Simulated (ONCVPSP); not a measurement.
**An ONCV potential for O, from input to tests**

Do these settings give a usable potential? It is generated, then checked for transferability, scattering, ghosts and hardness.

The numbers are computed with ONCVPSP 4.0.1.1 (patched build) (PBE, scalar-relativistic, spin-unpolarised reference atom).

## (1) The design

Typed settings, in words:

```json
{
 "element": "oxygen (O, Z = 8)",
 "type": "optimised norm-conserving Vanderbilt (ONCV)",
 "frozen core": "[He]",
 "valence charge": "6",
 "reference configuration": "2s2 2p1 (charge +3)",
 "partial waves": "2s: rc 0.60 bohr, ncon 5, nbas 10, qcut 8.9 1/bohr, local; 2p: rc 1.50 bohr, ncon 5, nbas 10, qcut 7.2 1/bohr, 2 projectors, debl 0.4 Ha; d scattering state at 0.21 Ha: rc 1.20 bohr, ncon 4, nbas 8, qcut 8.5 1/bohr, 1 projector",
 "local potential": "the s channel",
 "core correction": "Teter function fitted to the true core (icmod 2), fcfact 0.5"
}
```

The outer shells as boxes (Hund's rule for the drawing; the calculation is spin-unpolarised):

```
[He] core
2s [↑↓]
2p [↑ ][  ][  ]
```

The nodes and maxima of the atom's own shells, from an earlier all-electron run, set the scale for the radii.

All-electron outer shells of the reference configuration (PBE, scalar-relativistic, ld1.x):

```json
{"shell": "1s", "level (eV)": "-586.81", "outermost node (bohr)": "–", "outermost maximum (bohr)": "0.13"}
{"shell": "2s", "level (eV)": "-79.49", "outermost node (bohr)": "0.27", "outermost maximum (bohr)": "0.81"}
{"shell": "2p", "level (eV)": "-64.96", "outermost node (bohr)": "–", "outermost maximum (bohr)": "0.70"}
```

## (2) Generating the potential

File O.dat:

```
# ATOM AND REFERENCE CONFIGURATION
# atsym  z   nc   nv     iexc    psfile
  O 8.00    1    2        4      upf
#
#   n    l    f
    1    0    2.00
    2    0    2.00
    2    1    1.00
#
# PSEUDOPOTENTIAL AND OPTIMIZATION
# lmax
    2
#
#   l,   rc,      ep,       ncon, nbas, qcut
    0    0.60    0.00    5   10    8.90
    1    1.50    0.00    5   10    7.20
    2    1.20    0.21    4    8    8.50
#
# LOCAL POTENTIAL
# lloc, lpopt,  rc(5),   dvloc0
    0    5    0.60    0.00
#
# VANDERBILT-KLEINMAN-BYLANDER PROJECTORs
# l, nproj, debl
    0    0    3.00
    1    2    0.40
    2    1    2.70
#
# MODEL CORE CHARGE
# icmod, fcfact, rcfact
    2    0.50    0.90
#
# LOG DERIVATIVE ANALYSIS
# epsh1, epsh2, depsh
   -4.00    5.00    0.02
#
# OUTPUT GRID
# rlmax, drl
    6.00    0.01
#
# TEST CONFIGURATIONS
# ncnf
    4
# nvcnf
#   n    l    f
    2
    2    0    2.00
    2    1    4.00
#
    2
    2    0    2.00
    2    1    3.00
#
    2
    2    0    2.00
    2    1    2.00
#
    2
    2    0    2.00
    2    1    3.50
#
```

Run with:

```bash
$ oncvpsp.x < O.dat > O.out
```

What the program wrote to O.out (without the consistency checks and plot data):

```text
ONCVPSP  (Optimized Norm-Conservinng Vanderbilt PSeudopotential)
scalar-relativistic version 4.0.1.1, modified

#   n    l    f        energy (Ha)
    1    0    2.00    -2.1564932E+01
    2    0    2.00    -2.9212146E+00
    2    1    1.00    -2.3871360E+00

Reference configufation results
  iterations    21
  all-electron total energy (Ha)   -7.11841145D+01

Begin loop to  construct optimized pseudo wave functions
and semi-local pseudopoentials for all angular momenta

Calculating optimized projector #   1

 for l=   0

    Fraction of norm inside rc  0.156279
    Optimizing pswf for qcut=   8.89 a_B^-1,  ecut=  39.52 Ha
    Residual kinetic energy error=  8.66D-03 Ha

    Energy error per electron        Cutoff
         Ha          eV             Ha
         0.01000     0.27211       35.03
         0.00100     0.02721      693.08
         0.00010     0.00272      831.47
         0.00001     0.00027      910.96

WARNING wellstate: negative energy specified for n= 3 l=  1
WARNING scattering state with energy  0.25000000
WARNING will be used for the first projector

   Wellstate for l =  1  n =  4
     eigenvalue =   0.2500
     asymptotic potential =   0.7500
     half-point radius =  2.8790

Calculating optimized projector #   1

 for l=   1

    Fraction of norm inside rc  0.899087
    Optimizing pswf for qcut=   7.20 a_B^-1,  ecut=  25.94 Ha
    Residual kinetic energy error=  1.28D-03 Ha

    Energy error per electron        Cutoff
         Ha          eV             Ha
         0.01000     0.27211       21.10
         0.00100     0.02721       27.52
         0.00010     0.00272      130.90
         0.00001     0.00027      153.59

Calculating optimized projector #   2

 for l=   1

    Fraction of norm inside rc  0.050582
    Optimizing pswf for qcut=   7.20 a_B^-1,  ecut=  25.94 Ha
    Residual kinetic energy error=  1.09D-03 Ha

    Energy error per electron        Cutoff
         Ha          eV             Ha
         0.01000     0.27211       19.34
         0.00100     0.02721       26.30
         0.00010     0.00272       72.98
         0.00001     0.00027      172.88

   Wellstate for l =  2  n =  4
     eigenvalue =   0.2100
     asymptotic potential =   0.7100
     half-point radius =  3.1383

Calculating optimized projector #   1

 for l=   2

    Fraction of norm inside rc  0.056202
    Optimizing pswf for qcut=   8.50 a_B^-1,  ecut=  36.14 Ha
    Residual kinetic energy error=  1.89D-05 Ha

    Energy error per electron        Cutoff
         Ha          eV             Ha
         0.01000     0.27211       11.94
         0.00100     0.02721       21.40
         0.00010     0.00272       30.07
         0.00001     0.00027       45.08

Construct Vanderbilt / Kleinmman-Bylander projectors

B matrix Hermiticity error, ll=   1
   1   2   -8.3386E-05

  Orthonormal projector coefficients -8.9596E+00 -2.5362E+00

Model core correction analysis
  based on d2Exc/dn_idn_j

d2excae - all-electron derivatives

   -9.270984D-02   -8.407002D-02
   -8.408227D-02   -8.788725D-02

d2excps - pseudofunction derivatives with no core correction

   -9.107973D-02   -9.200714D-02
   -9.200375D-02   -9.590161D-02

rms 2nd derivative error    6.939649E-03

amplitude prefactor, scale prefactor
   10.1645    1.2024

d2excps - pseudofunction derivatives with core correction

   -9.057629D-02   -9.238664D-02
   -9.238871D-02   -9.610779D-02

rms 2nd derivative error    7.250734E-03

Pseudoatom total energy  -11.978007

Diagnostic tests using Vanderbilt-Kleinman-Bylander pseudopotentials
  1 or more projectors used as specified by nproj input data

   l    rcore       rmatch      e in        delta e   norm test  slope test

   0   0.6031116   0.6214234  -2.9212146   0.0000013   1.0000169   1.0000056

   1   1.5062212   1.5519534  -2.3871360  -0.0000032   1.0000493   1.0000595
   1   1.5062212   1.5519534   0.2500000   0.0000276   1.0000832   1.0000832

   2   1.2071562   1.2438081   0.2100000   0.0000453   1.0000057   1.0000057

 Testing for bound ghosts
   n   l    E NL Schr. Eq   E Basis Diag.   E Cutoff

   2   1       -2.387139       -2.382940    220.72

   3   2       -0.640850       -0.475599    175.84

 Testing for highly-localized positive-energy ghosts
       l    <radius>/rc     E Basis Diag.   E Cutoff

Test configuration 0

   n   l     f        eae           eps        diff
   1   0  2.0000  -21.56493167
   2   0  2.0000   -2.92121457   -2.92121327    1.30D-06
   2   1  1.0000   -2.38713604   -2.38713927   -3.23D-06

    Total energies and differences
      AE_ref= -7.11841145D+01  AE_tst= -7.11841145D+01  dif=  0.00D+00
      PS_ref= -1.19780072D+01  PS_tst= -1.19780072D+01  dif= -8.88D-15
      PSP excitation error=  8.88D-15

Test configuration 1

   n   l     f        eae           eps        diff
   1   0  2.0000  -18.91476935
   2   0  2.0000   -0.88057190   -0.87208332    8.49D-03
   2   1  4.0000   -0.33186936   -0.34243579   -1.06D-02

    Total energies and differences
      AE_ref= -7.11841145D+01  AE_tst= -7.50018258D+01  dif= -3.82D+00
      PS_ref= -1.19780072D+01  PS_tst= -1.58431212D+01  dif= -3.87D+00
      PSP excitation error=  4.74D-02

Test configuration 2

   n   l     f        eae           eps        diff
   1   0  2.0000  -19.60819054
   2   0  2.0000   -1.45761465   -1.45857865   -9.64D-04
   2   1  3.0000   -0.89851879   -0.91804026   -1.95D-02

    Total energies and differences
      AE_ref= -7.11841145D+01  AE_tst= -7.43980121D+01  dif= -3.21D+00
      PS_ref= -1.19780072D+01  PS_tst= -1.52237736D+01  dif= -3.25D+00
      PSP excitation error=  3.19D-02

Test configuration 3

   n   l     f        eae           eps        diff
   1   0  2.0000  -20.49678569
   2   0  2.0000   -2.14418580   -2.14977337   -5.59D-03
   2   1  2.0000   -1.58911092   -1.60804374   -1.89D-02

    Total energies and differences
      AE_ref= -7.11841145D+01  AE_tst= -7.31637494D+01  dif= -1.98D+00
      PS_ref= -1.19780072D+01  PS_tst= -1.39690957D+01  dif= -1.99D+00
      PSP excitation error=  1.15D-02

Test configuration 4

   n   l     f        eae           eps        diff
   1   0  2.0000  -19.23557616
   2   0  2.0000   -1.15363347   -1.15018593    3.45D-03
   2   1  3.5000   -0.59818768   -0.61392211   -1.57D-02

    Total energies and differences
      AE_ref= -7.11841145D+01  AE_tst= -7.47708363D+01  dif= -3.59D+00
      PS_ref= -1.19780072D+01  PS_tst= -1.56055056D+01  dif= -3.63D+00
      PSP excitation error=  4.08D-02
```

Run time: 4 s. Hardware: 1 thread of Neoverse-N1, shared host.

The projector energies used in the p channel were -2.387, 0.250 Ha; the program set a typed value aside.

Partial waves on a coarse radial grid (AE all-electron, PS pseudo):

| r (bohr) | 2p AE | 2p PS |
| --- | --- | --- |
| 0.075 | 0.0850 | 0.0296 |
| 0.150 | 0.2576 | 0.1136 |
| 0.225 | 0.4465 | 0.2414 |
| 0.300 | 0.6184 | 0.3985 |
| 0.375 | 0.7598 | 0.5690 |
| 0.450 | 0.8673 | 0.7357 |
| 0.525 | 0.9427 | 0.8813 |
| 0.600 | 0.9890 | 0.9925 |
| 0.675 | 1.0090 | 1.0628 |
| 0.750 | 1.0072 | 1.0932 |
| 0.825 | 0.9878 | 1.0875 |
| 0.900 | 0.9550 | 1.0508 |
| 0.975 | 0.9123 | 0.9898 |
| 1.050 | 0.8629 | 0.9144 |
| 1.125 | 0.8092 | 0.8362 |
| 1.200 | 0.7535 | 0.7638 |
| 1.275 | 0.6972 | 0.6998 |
| 1.350 | 0.6417 | 0.6420 |
| 1.425 | 0.5879 | 0.5879 |
| 1.500 | 0.5364 | 0.5364 |
| 1.575 | 0.4877 | 0.4877 |
| 1.650 | 0.4420 | 0.4419 |
| 1.725 | 0.3993 | 0.3993 |
| 1.800 | 0.3599 | 0.3599 |
| 1.875 | 0.3235 | 0.3235 |
| 1.950 | 0.2901 | 0.2901 |

Densities times 4π (e/bohr³); a dash where the program caps the true core:

| r (bohr) | pseudo valence | true core | model core |
| --- | --- | --- | --- |
| 0.075 | 2.538 | – | 64.12 |
| 0.225 | 4.212 | – | 35.62 |
| 0.375 | 6.337 | 12.03 | 10.18 |
| 0.525 | 7.497 | 1.348 | 1.185 |
| 0.675 | 6.984 | 0.1571 | 0.02079 |
| 0.825 | 5.048 | 0.01877 | 0.001446 |
| 0.975 | 3.161 | 0.002278 | 1.787e-05 |
| 1.125 | 1.823 | 0.0002808 | 5.294e-05 |
| 1.275 | 1.025 | 3.513e-05 | 2.053e-06 |
| 1.425 | 0.569 | 4.447e-06 | 2.274e-06 |
| 1.575 | 0.3112 | 5.769e-07 | 0 |
| 1.725 | 0.1681 | 1e-07 | 0 |
| 1.875 | 0.08996 | 0 | 0 |

## (3) The configuration tests of the same run

The tests as a table, with energies relative to 2s2 2p1.

```csv
valence configuration,charge,ΔE all-electron (eV),error AE − PS (meV)
2s2 2p4,0,-103.885,+1290
2s2 2p3,+1,-87.454,+868
2s2 2p2,+2,-53.867,+313
2s2 2p3.5,+0.5,-97.599,+1110
```

## (4) Logarithmic derivatives

Taken from the files of the generation run. The phase is arctan(r·R′/R) of the radial function R, unwrapped, with energies in Ha. A pole is an energy at which the radial function vanishes at the test radius. The pseudo phase is shifted by a multiple of π to meet the all-electron one at the reference energy. Levels narrower than the energy grid can be missing from the poles. The last column is the largest difference on the grid between −0.5 and +0.5 Ha.

| channel | radius (bohr) | reference (Ha) | poles AE | poles PS | window around the reference with phases within 0.05 rad (Ha) | largest difference near zero (rad) |
| --- | --- | --- | --- | --- | --- | --- |
| s | 0.61 | -2.92 | none | none | the whole range | 0.018 |
| p | 1.52 | -2.39 | -1.90 | -1.90 | the whole range | 0.000 |
| d | 1.22 | 0.21 | none | none | the whole range | 0.000 |

Phases (rad) along the scan:

| E (Ha) | s AE | s PS | p AE | p PS |
| --- | --- | --- | --- | --- |
| -3.98 | 0.071 | 0.069 | 1.018 | 1.018 |
| -3.50 | -0.031 | -0.032 | 0.794 | 0.794 |
| -3.02 | -0.135 | -0.135 | 0.116 | 0.117 |
| -2.54 | -0.238 | -0.239 | -1.042 | -1.042 |
| -2.06 | -0.340 | -0.342 | -1.491 | -1.490 |
| -1.58 | -0.437 | -0.441 | -1.688 | -1.688 |
| -1.10 | -0.529 | -0.536 | -1.837 | -1.836 |
| -0.62 | -0.615 | -0.625 | -2.004 | -2.004 |
| -0.14 | -0.694 | -0.708 | -2.266 | -2.266 |
| 0.34 | -0.766 | -0.784 | -2.775 | -2.775 |
| 0.82 | -0.831 | -0.853 | -3.531 | -3.530 |
| 1.30 | -0.890 | -0.916 | -4.042 | -4.040 |
| 1.78 | -0.944 | -0.973 | -4.291 | -4.289 |
| 2.26 | -0.993 | -1.025 | -4.428 | -4.425 |
| 2.74 | -1.037 | -1.072 | -4.513 | -4.510 |
| 3.22 | -1.077 | -1.115 | -4.574 | -4.570 |
| 3.70 | -1.113 | -1.154 | -4.620 | -4.615 |
| 4.18 | -1.146 | -1.190 | -4.657 | -4.651 |
| 4.66 | -1.176 | -1.223 | -4.690 | -4.682 |

## (5) Plane-wave cutoff and ghosts

Read off the output, the cutoffs (Ha) at which the residual kinetic energy of the hardest occupied pseudo-wave falls to 1 and 0.1 mHa per electron: 693 Ha and 831 Ha.

The program's own ghost test: no bound ghost flagged; no localised positive-energy state flagged.

Cutoff (Ha) at which the first wave of each channel reaches a given error (Ha per electron):

| error | s | p | d |
| --- | --- | --- | --- |
| 1.0e-02 | 35.0 | 21.1 | 11.9 |
| 3.2e-03 | 285.4 | 23.7 | 16.5 |
| 1.0e-03 | 693.1 | 27.5 | 21.4 |
| 3.2e-04 | 778.3 | 65.8 | 25.7 |
| 1.0e-04 | 831.5 | 130.9 | 30.1 |
| 3.2e-05 | 872.6 | 144.9 | 34.1 |
| 1.0e-05 | 911.0 | 153.6 | 45.1 |

## (6) Outcome

```
                                                quantity                   value
  cutoffs for 1 and 0.1 mHa per electron, occupied waves       693 Ha and 831 Ha
                                            bound ghosts              none found
                                          GHOST(+) flags      none at low energy
                            largest test error (AE − PS)  +1290 meV, for 2s2 2p4
largest phase difference near zero energy, channels read               0.018 rad
 rms error of d²Exc/dn², without and with the model core       6.94 and 7.25 mHa
                 projector energies reset by the program     p: -2.387, 0.250 Ha
```

The worst unpolarised test, 2s2 2p4, is off by 1290 meV on 103.9 eV; by total energies transferability rates as poor. By its cutoff, 693 Ha for the looser tolerance, it is very hard. At the looser tolerance the 2s wave is the slowest; 2p needs 28 Ha. It is free of bound ghosts as far as tested. Near zero energy the phases of the channels with partial waves agree within 0.018 rad. All of this concerns the isolated atom, not yet a solid.
